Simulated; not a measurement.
# TiCr2W7C10: random occupations of a lattice

The task, for TiCr2W7C10: see how the arrangement of the elements on one lattice changes energy, volume and gap.

Program: an electronic-structure code. Level of theory: DFT PBEsol, scalar-relativistic, plane waves, PAW. These are calculated values, not measurements.

1 further run of the same task is left out (it didn't finish).

**1. The structure to begin with**

The cell holds 20 atoms (C10Cr2TiW7): a = 5.435 Å, b = 5.435 Å, c = 8.302 Å, α = 83.74°, β = 70.89°, γ = 70.53°.

The sites of an ideal rock salt lattice, at a guessed lattice constant, take 1 Ti, 2 Cr, 7 W; 10 C (sublattices apart by semicolons), with a shake of 0.02 Å. Warren-Cowley parameters of the first shell (negative: unlike neighbours preferred): Cr-Ti +1.00, Cr-W -0.19, Ti-W -0.43. In a cell this small the draw can fall short of the order aimed at.

Its coordinates follow in the input file.

**2. Relaxing on a coarse mesh**

A cheap relaxation: coarse mesh, no symmetry, loose thresholds.

The input, input.yaml:

```yaml
crystal:
  lattice:
    - [2.21876, 2.21876, 4.43752]
    - [-2.21876, -2.21876, 4.43752]
    - [6.65628, -4.43752, 2.21876]
  atoms:
    - { symbol: C, position: [0.9504695502, 0.7436724507, 0.604139703] }
    - { symbol: C, position: [0.8524248805, 0.2504310988, 0.7979168967] }
    - { symbol: C, position: [0.3533256594, 0.7477202847, 0.8006028101] }
    - { symbol: C, position: [0.7519319229, 0.7552217133, 0.0005894832] }
    - { symbol: C, position: [0.1483192903, 0.7503457786, 0.2034472885] }
    - { symbol: C, position: [0.0469616329, 0.2501967332, 0.4049042472] }
    - { symbol: C, position: [0.5483628188, 0.7518976025, 0.402545811] }
    - { symbol: C, position: [0.4414098899, 0.2507366634, 0.5980246504] }
    - { symbol: C, position: [0.2484507111, 0.2562443134, 0.9988603444] }
    - { symbol: C, position: [0.6476841798, 0.2539202922, 0.2009900286] }
    - { symbol: Ti, position: [0.8945705839, 0.4976325906, 0.1995071924] }
    - { symbol: Cr, position: [0.2013365037, 0.9948288037, 0.5967616771], spin: -3.0 }
    - { symbol: Cr, position: [0.6019083698, 0.99973844, 0.7986988296], spin: 3.0 }
    - { symbol: W, position: [0.1048908881, 0.4999306762, 0.7978864881] }
    - { symbol: W, position: [0.0037982911, 0.9985378576, 0.0017232352] }
    - { symbol: W, position: [0.3914707271, 0.0060751739, 0.2023818495] }
    - { symbol: W, position: [0.3066791322, 0.5002359117, 0.4004392262] }
    - { symbol: W, position: [0.8018162381, 0.9963628872, 0.4023940244] }
    - { symbol: W, position: [0.7020921925, 0.4987445727, 0.6014439534] }
    - { symbol: W, position: [0.4980735462, 0.5069580717, 0.9957554464] }
  symmetry: { detect: false }
basis:
  ecutwfc: 420
kpoints:
  mp_grid: { grid: [3, 3, 2], shift: [0.0, 0.0, 0.5] }
hamiltonian:
  xc: pbesol
scf:
  occupations: { method: gaussian, width: 0.1 }
  lower_state_search: "off"
output:
  forces: true
  stress: true
  eigenvalues: true
  populations: true
magnetization:
  spin_polarized: true
relax:
  adjacent_minimum: "off"
  f_tol: 0.04
  max_steps: 50
  cell: { stress_tol: 0.3 }
```

On the command line:

```console
> dft run input.yaml --threads 4 --pin off --max-ram 9216MiB --backend cpu --events-out ev --progress --plain --runs-dir out
```

Standard output, shortened:

```text
Warning: RAYON_NUM_THREADS=4 ignored (pool sized by the plan → 4); use --threads N
[...]
Pseudopotentials: kind: paw
Pseudopotential: C, paw, valence charge 4, recommended cutoff 420 eV (normal), C.paw
Pseudopotential: Ti, paw, valence charge 12, recommended cutoff 420 eV (normal), Ti.paw
Pseudopotential: Cr, paw, valence charge 14, recommended cutoff 420 eV (normal), Cr.paw
Pseudopotential: W, paw, valence charge 14, recommended cutoff 420 eV (normal), W.paw
Functional definition: PBEsol
[...]
Crystal: 20 atoms, lattice volume = 218.454 Å³
Basis set: ecut = 420 eV, 4263 PW (Γ), exchange–correlation on 80×80×120 points (8 copies of the dense FFT grid, shifted against one another)
[...]
relax step   1: F+E_penalty+E_count = -83432.65143861 eV  Δ(F+E_penalty+E_count) = +0.000e0 eV  max|allowed force component| = 7.586e-1 eV/Å  Δτ_max = 0.0000 Å  P = -27.477 GPa  Ω = 218.454 Å³  (19 SCF iters, dr2 threshold 1.00e-7 eV, accepted)
Crystal: 20 atoms, lattice volume = 191.043 Å³
[...]
Starting moments: Σ|m| = 6 μB on 2 of 20 sites; this step starts from the density that it was given
[...]
spin=Collinear: Kerker preconditioning applied to the charge; magnetization (m = ρ↑ − ρ↓) channel mixes plain (no charge-response kernel on spin).
[...]
SCF iter   6: F=—  HF=-83434.473256 eV  |F-HF|=—  |Δ(HF+E_count)|=   1.05e-2  Δρ=3.95e-3 (↑3.95e-3 ↓3.08e-3)  dr2=6.79e-3  dr2_m=2.03e-2  M=-0.074 μB ∫|m|=4.041 μB  β_m=0.53  ethr=3.72e-5  ⟨swp⟩=2.1  Hψ=2710  notcnv=0  defer=257
```

**3. The output, continued: elements placed on the rock salt lattice with like neighbours**

Output, continued, shortened:

```text
SCF iter   7: F=—  HF=-83434.482978 eV  |F-HF|=—  |Δ(HF+E_count)|=   9.72e-3  Δρ=8.77e-4 (↑8.76e-4 ↓8.77e-4)  dr2=2.62e-3  dr2_m=6.89e-4  M=-0.085 μB ∫|m|=3.767 μB  β_m=0.58  ethr=3.81e-6  ⟨swp⟩=2.2  Hψ=3584  notcnv=0  defer=257
[...]
relax step  13: F+E_penalty+E_count = -83435.01903453 eV  Δ(F+E_penalty+E_count) = +7.908e-5 eV  max|allowed force component| = 2.006e-2 eV/Å  Δτ_max = 0.0000 Å  P = -0.043 GPa  Ω = 197.660 Å³  stress off target by 2.12e-1 GPa  SCF on the basis re-selected at this cell (its energy is not [...]
SCF converged after 6 iterations
Magnetization: 2.4846 μB (90.2423 up, 87.7577 down)
Absolute magnetization: 3.3800 μB (∫|ρ↑−ρ↓|, with the PAW one-centre terms)
Spin contamination: 0.3941 ħ² per cell (⟨S²⟩ above its minimum at these occupations)
```

**4. More of the same log: elements placed on the rock salt lattice with like neighbours**

The log, continued:

```text
Per-site moments (μB) at R_I (Å): [(-0.013214542147274277, 0.842258482434531), (-0.013853583510965321, 0.8446598138640915), (-0.009529114004207239, 0.8550988715427967), (-0.012008122807620923, 0.8466010491668546), (-0.0021325959827309857, 0.8753628490156173), (-0.011585035867748408, 0.840928750822646), (-0.014875367717562524, 0.8279863812089401), (-0.010188388049901168, 0.8575401727448259), (-0.015270070173027969, 0.830955795523879), (-0.0024362679357784614, 0.8756999111398847), (-0.044574947616119215, 0.8753628490156173), (1.083223805385681, 0.8279863812089401), (1.1638004020019688, 0.830955795523879), (0.036125858528654436, 0.8575401727448259), (-0.004816367274820962, 0.8569520474198002), (-0.034328912324495746, 0.8898291506032984), (-0.005235089324809179, 0.878854785102674), (-0.006059964107460994, 0.860442224127112), (0.03360567614170975, 0.8550988715427967), (-0.008538371839494421, 0.8773928243219653)]
Free energy (F): -83435.019035 eV
Harris-Foulkes:  -83435.019035 eV  (|F-HF|=2.75e-9)
Internal energy: -83434.979870 eV  (E = F + TS)
E sigma→0 (E₀):  -83434.999452 eV
Entropy (-TS):   -0.039165 eV (-1.958 meV/atom)
Fermi energy:    20.762246 eV
--- Per-component energies (eV) ---
  E_band       = -738.867852
  E_kinetic    = 5032.584956
  E_local      = -8074.489868  (includes V_loc(G=0)·N_el)
  E_nonlocal   = 451.684742
  E_hartree    = 3107.644277
  E_xc         = -2723.793029
  E_vxc        = -2761.813963  (∫ρ·V_xc dr)
  E_paw        = -63359.457266  (= ΣΔE_a)
  E_vpaw       = -1602.121957  (= ΣTr[D̂ρ^β])
  E_aug_tail   = 0.000424  (compensation charges beyond the density's cutoff)
  E_ewald      = -17871.377040
  E_core_change = 2.222934  (= ΣΔE_core)
  E_smearing   = -0.039165  (= −TS)
  E_closure    = 0.000000  (closes the sum)
  Σ components = -83435.019035   (vs F -83435.019035, Δ=0.00e0)
--- Forces (eV/Å), atoms counted from 1 ---
  atom   1  C     -0.00571990     0.00446136    -0.00661392
  atom   2  C      0.00103353    -0.00015330    -0.00736467
  atom   3  C      0.00808424     0.00619854     0.00610640
  atom   4  C      0.00162157    -0.00103090    -0.01254290
  atom   5  C      0.00282177    -0.00443783     0.00280257
  atom   6  C     -0.00052161    -0.00158575     0.00756724
  atom   7  C      0.00690091     0.01487388    -0.00693983
  atom   8  C      0.00011624    -0.00365641    -0.00086039
  atom   9  C     -0.01060190    -0.01818642    -0.00257483
  atom  10  C     -0.00422282     0.00186248    -0.00470045
  atom  11  Ti    -0.00500151     0.00400448     0.00708335
  atom  12  Cr     0.01699629    -0.00431414    -0.01174440
  atom  13  Cr    -0.00635566     0.00469984     0.01253957
  atom  14  W      0.00719273    -0.01187653     0.01002100
  atom  15  W     -0.01116698    -0.00603617    -0.00806911
  atom  16  W     -0.00120803     0.00287026     0.00297391
  atom  17  W     -0.01637271    -0.00194040    -0.00382278
  atom  18  W      0.00280576    -0.00180583    -0.00774866
  atom  19  W     -0.00646100     0.01305367     0.01100748
  atom  20  W      0.02006072     0.00299442     0.01288714
  max |Σ_I F_I| component: 6.70e-6 eV/Å
--- Stress (GPa, compression-positive) ---
        0.047704       0.057802      -0.038572
        0.057802       0.004215       0.062933
       -0.038572       0.062933      -0.181350
  P = ⅓ Tr σ = -0.0431 GPa (-0.431 kbar)
--- Band table (eV; the first three rows and the last of 18) ---
  k-point 0 ↑: bands = ["-54.4076", "-54.4027", "-54.2788", "-54.2684", "-54.2526", "-54.2022", "-54.1944", "-51.8257", "-51.7926", "-36.4261", "-23.3580", "-23.3488", "-23.3304", "-23.3177", "-23.2996", "-23.2696", "-18.9821", "-18.9216", "-18.8537", "-18.8080", "-18.8015", "-18.7666", "-18.7480", "-18.7247", "-18.7052", "-18.6727", "-18.5916", "-18.5739", "-18.5310", "-18.5130", "-18.4947", "-18.4704", "-18.4452", "-18.3993", "-18.3790", "-18.3680", "-18.3503", "-12.9081", "-12.8805", "-12.8595", "5.5134", "6.8637", "7.8363", "8.4926", "8.6382", "8.8587", "9.0420", "9.0794", "9.7986", "9.8137", "11.6059", "11.7415", "12.9669", "13.1456", "13.2158", "13.8038", "14.4826", "14.4878", "14.5231", "14.7382", "14.8427", "14.8718", "14.9638", "15.0788", "15.1559", "15.2331", "15.2854", "15.3762", "15.4256", "15.5644", "15.5798", "15.6963", "15.8538", "16.1445", "16.3070", "16.4257", "17.9222", "18.0252", "18.1023", "18.4109", "18.4991", "18.6288", "19.1574", "19.4206", "19.8166", "19.9778", "20.1215", "20.4469", "20.5602", "20.6197", "21.0608", "21.1115", "21.2561", "21.5222", "21.6145", "21.6542", "21.8071", "21.8377", "21.9809", "22.0914", "22.1734", "22.2611", "22.4241", "22.4606", "22.5286", "22.8618", "22.9337", "23.1332", "23.3460", "23.4037", "23.4484", "23.4970"]
  k-point 1 ↑: bands = ["-54.4069", "-54.4021", "-54.2793", "-54.2668", "-54.2529", "-54.2041", "-54.1946", "-51.8257", "-51.7927", "-36.4262", "-23.3583", "-23.3480", "-23.3305", "-23.3165", "-23.2988", "-23.2689", "-18.9108", "-18.8864", "-18.8380", "-18.8054", "-18.7932", "-18.7855", "-18.7480", "-18.7157", "-18.6909", "-18.6601", "-18.6262", "-18.5563", "-18.5425", "-18.5238", "-18.4939", "-18.4703", "-18.4587", "-18.4494", "-18.4372", "-18.3694", "-18.3521", "-12.9103", "-12.8803", "-12.8641", "6.2319", "7.3244", "8.1190", "8.1839", "8.3583", "8.6289", "8.6767", "8.7600", "9.0267", "9.3523", "12.5621", "13.1206", "13.2392", "13.4333", "13.4723", "13.6959", "13.8109", "14.1775", "14.4607", "14.7835", "14.8620", "14.9453", "15.0101", "15.0746", "15.1420", "15.3250", "15.3912", "15.5202", "15.5583", "15.6381", "15.6982", "15.9960", "16.0592", "16.1543", "16.2038", "16.3062", "16.6758", "16.8614", "17.0324", "17.2373", "18.7027", "18.8046", "19.4661", "19.5953", "19.6217", "19.8475", "19.9270", "20.1442", "20.3849", "20.4704", "20.6732", "20.8869", "21.1986", "21.4461", "21.4910", "21.6753", "21.8007", "21.9133", "22.1076", "22.1704", "22.3098", "22.4337", "22.6824", "22.7413", "22.7916", "23.0292", "23.1663", "23.3210", "23.3749", "23.5253", "23.6202", "23.7335"]
  k-point 2 ↑: bands = ["-54.4069", "-54.4020", "-54.2793", "-54.2669", "-54.2529", "-54.2041", "-54.1947", "-51.8257", "-51.7927", "-36.4262", "-23.3583", "-23.3480", "-23.3305", "-23.3165", "-23.2988", "-23.2689", "-18.9104", "-18.8846", "-18.8259", "-18.8218", "-18.7963", "-18.7919", "-18.7391", "-18.7187", "-18.6871", "-18.6451", "-18.6269", "-18.5786", "-18.5372", "-18.5227", "-18.4923", "-18.4733", "-18.4650", "-18.4478", "-18.4242", "-18.3674", "-18.3574", "-12.9103", "-12.8803", "-12.8642", "6.2375", "7.3022", "8.1320", "8.1640", "8.3831", "8.6038", "8.6969", "8.7743", "9.0635", "9.3074", "12.5445", "13.1166", "13.2471", "13.4274", "13.5045", "13.6610", "13.8259", "14.2089", "14.4641", "14.7655", "14.8242", "14.9009", "14.9804", "15.0813", "15.1576", "15.3648", "15.4031", "15.4965", "15.5567", "15.7080", "15.7240", "16.0071", "16.0545", "16.1040", "16.2143", "16.3412", "16.6210", "16.8729", "17.0446", "17.2347", "18.6723", "18.8591", "19.3449", "19.5941", "19.6853", "19.7277", "19.8474", "20.3608", "20.4248", "20.5260", "20.7433", "20.9571", "21.1726", "21.3399", "21.3890", "21.5093", "21.8656", "21.9248", "22.0759", "22.2062", "22.3350", "22.4456", "22.6145", "22.8024", "22.8421", "23.0260", "23.2033", "23.3239", "23.4094", "23.5472", "23.5720", "23.7311"]
  k-point 8 ↓: bands = ["-54.4109", "-54.4061", "-54.2922", "-54.2465", "-54.2319", "-54.2098", "-54.1993", "-50.4728", "-50.4105", "-36.4797", "-22.0599", "-22.0200", "-21.9927", "-21.9747", "-21.9528", "-21.9111", "-18.9079", "-18.8711", "-18.8540", "-18.8184", "-18.7990", "-18.7707", "-18.7240", "-18.7174", "-18.6819", "-18.6549", "-18.6363", "-18.5589", "-18.5221", "-18.5048", "-18.4821", "-18.4705", "-18.4654", "-18.4520", "-18.4100", "-18.3981", "-18.3707", "-12.9633", "-12.9364", "-12.9183", "7.3194", "7.4665", "7.5546", "7.9987", "8.1083", "8.1706", "8.5202", "8.9034", "9.1772", "9.4570", "12.2044", "12.5424", "13.3712", "13.4651", "13.6940", "13.9154", "13.9969", "14.1806", "14.6928", "14.8103", "14.8829", "14.9122", "15.0479", "15.1113", "15.2094", "15.3240", "15.5180", "15.5962", "15.6401", "15.7440", "15.8033", "16.0512", "16.2441", "16.2898", "16.4198", "16.5273", "16.7565", "16.9714", "17.2319", "17.7026", "18.2570", "18.7720", "19.2136", "19.5606", "19.8344", "20.1968", "20.3568", "20.8454", "21.1798", "21.3036", "21.4390", "21.5233", "21.6082", "21.8374", "21.9522", "22.0564", "22.1243", "22.2577", "22.4840", "22.5694", "22.7553", "22.9314", "22.9476", "23.0673", "23.1653", "23.2538", "23.2851", "23.3533", "23.3803", "23.5071", "23.6613", "23.7399"]
--- Relaxed structure (11 steps of the walk, 8 accepted, 2 SCFs on fresh bases) ---
  F+E_penalty+E_count = -83435.01903453 eV   max|allowed force component| = 2.006e-2 eV/Å   (the final SCF, on the basis selected at the relaxed cell)
  cell:  # Å, volume = 197.6602 Å³
    - [2.145384127787797, 2.1624825138992625, 4.294095714048006]
    - [-2.1540317958217186, -2.1439163394316294, 4.289136460831149]
    - [6.4202405785237175, -4.275035919831907, 2.1300392054605313]
  atoms:
    - { symbol: C, position: [0.9407292018735833, 0.7626300999951701, 0.6093296571257052] }
    - { symbol: C, position: [0.8583020784238091, 0.23829275896820423, 0.7930074938617538] }
    - { symbol: C, position: [0.3578988040905997, 0.7669770716933695, 0.7925916644111046] }
    - { symbol: C, position: [0.7475418551157245, 0.7512300020644397, -0.0029518982439961845] }
    - { symbol: C, position: [0.14413890231765714, 0.7503417013009981, 0.20014616105584077] }
    - { symbol: C, position: [0.052365723257466856, 0.25078237463849834, 0.40409539819587204] }
    - { symbol: C, position: [0.5531016916400323, 0.7494897174491604, 0.40152752550539134] }
    - { symbol: C, position: [0.44160260965178255, 0.2341629781164431, 0.6071336516317046] }
    - { symbol: C, position: [0.24731763460981637, 0.2520070677748047, 0.9994734499673713] }
    - { symbol: C, position: [0.6546075719170854, 0.2503074137812111, 0.2010611486564362] }
    - { symbol: Ti, position: [0.8995972948310714, 0.5000812849297577, 0.20084281859920383] }
    - { symbol: Cr, position: [0.2079724697581885, 0.9827407163567906, 0.5781599601800431] }
    - { symbol: Cr, position: [0.5910371306844844, 1.0180138277633541, 0.8204517115189887] }
    - { symbol: W, position: [0.1080687480853359, 0.5011239516594076, 0.7894339652745316] }
    - { symbol: W, position: [0.010288482435492297, 0.9936881933431214, -0.011616911678659962] }
    - { symbol: W, position: [0.39914518075193317, 1.655910850134612e-5, 0.20061323144750834] }
    - { symbol: W, position: [0.3000506509559774, 0.5073571889849904, 0.39917807710231634] }
    - { symbol: W, position: [0.7934095272729118, 1.0054241939462414, 0.41261850252126026] }
    - { symbol: W, position: [0.6907555335443294, 0.4991510500551799, 0.6119653162590033] }
    - { symbol: W, position: [0.4980459172827171, 0.4956137641703544, 1.001952262008619] }
--- Löwdin populations: 20 sites ---
  site symbol       q [e]    m [muB]
     0      C      4.7146    -0.0196
     1      C      4.7190    -0.0204
     2      C      4.7134    -0.0141
     3      C      4.7589    -0.0172
     4      C      4.7587    -0.0017
     5      C      4.7550    -0.0167
     6      C      4.7417    -0.0225
     7      C      4.7169    -0.0150
     8      C      4.7430    -0.0229
     9      C      4.7660    -0.0022
    10     Ti     11.2574    -0.0714
    11     Cr     13.3899     1.2948
    12     Cr     13.3839     1.3887
    13      W     13.1330     0.0667
    14      W     13.0931    -0.0094
    15      W     13.1489    -0.0596
    16      W     13.1706    -0.0109
    17      W     13.0943    -0.0114
    18      W     13.1339     0.0621
    19      W     13.1708    -0.0170
  spilling = 0.003580 (of n_electrons = 178.000000)
```

Wall time 2.1 min (4 threads of AMD EPYC 9R45 (Zen 5), shared host); peak memory 1.1 GiB.

Relaxation path:

```csv
step,energy from step 1 (eV/cell),largest force component (eV/Å),pressure (GPa),volume (Å³)
1,0.0000,0.7586,-27.48,218.45
2,-1.8322,0.8545,14.16,191.04
3,-2.1995,0.3764,-1.45,198.66
4,-2.2735,0.3571,-0.60,197.88
5,-2.3688,0.2661,0.58,197.34
6x,-2.3687,0.2438,0.85,197.38
7,-2.3863,0.0981,0.16,197.63
8x,-2.3834,0.1445,-0.04,197.80
9,-2.3933,0.0387,0.08,197.70
10,-2.3659,0.0389,-0.08,197.70
11x,-2.3659,0.0903,0.05,197.58
12,-2.3677,0.0201,-0.04,197.66
13,-2.3676,0.0201,-0.04,197.66
```

Step 1 is the start. Steps 10, 13 repeat the geometry before on a plane-wave basis chosen anew for that cell, so the energy can jump there without any move; the table keeps such jumps. 3 steps were tried and not accepted (marked x).

| input's cell | before | after | change |
| --- | --- | --- | --- |
| a (Å) | 5.435 | 5.265 | -3.1 % |
| b (Å) | 5.435 | 5.257 | -3.3 % |
| c (Å) | 8.302 | 8.002 | -3.6 % |
| α (°) | 83.74 | 83.90 | +0.16° |
| β (°) | 70.89 | 71.06 | +0.16° |
| γ (°) | 70.53 | 70.67 | +0.14° |
| volume (Å³/atom) | 10.92 | 9.88 | -9.5 % |

Largest move: Cr13, 0.19 Å, apart from the change of the cell.

[end of part 1 of 3]
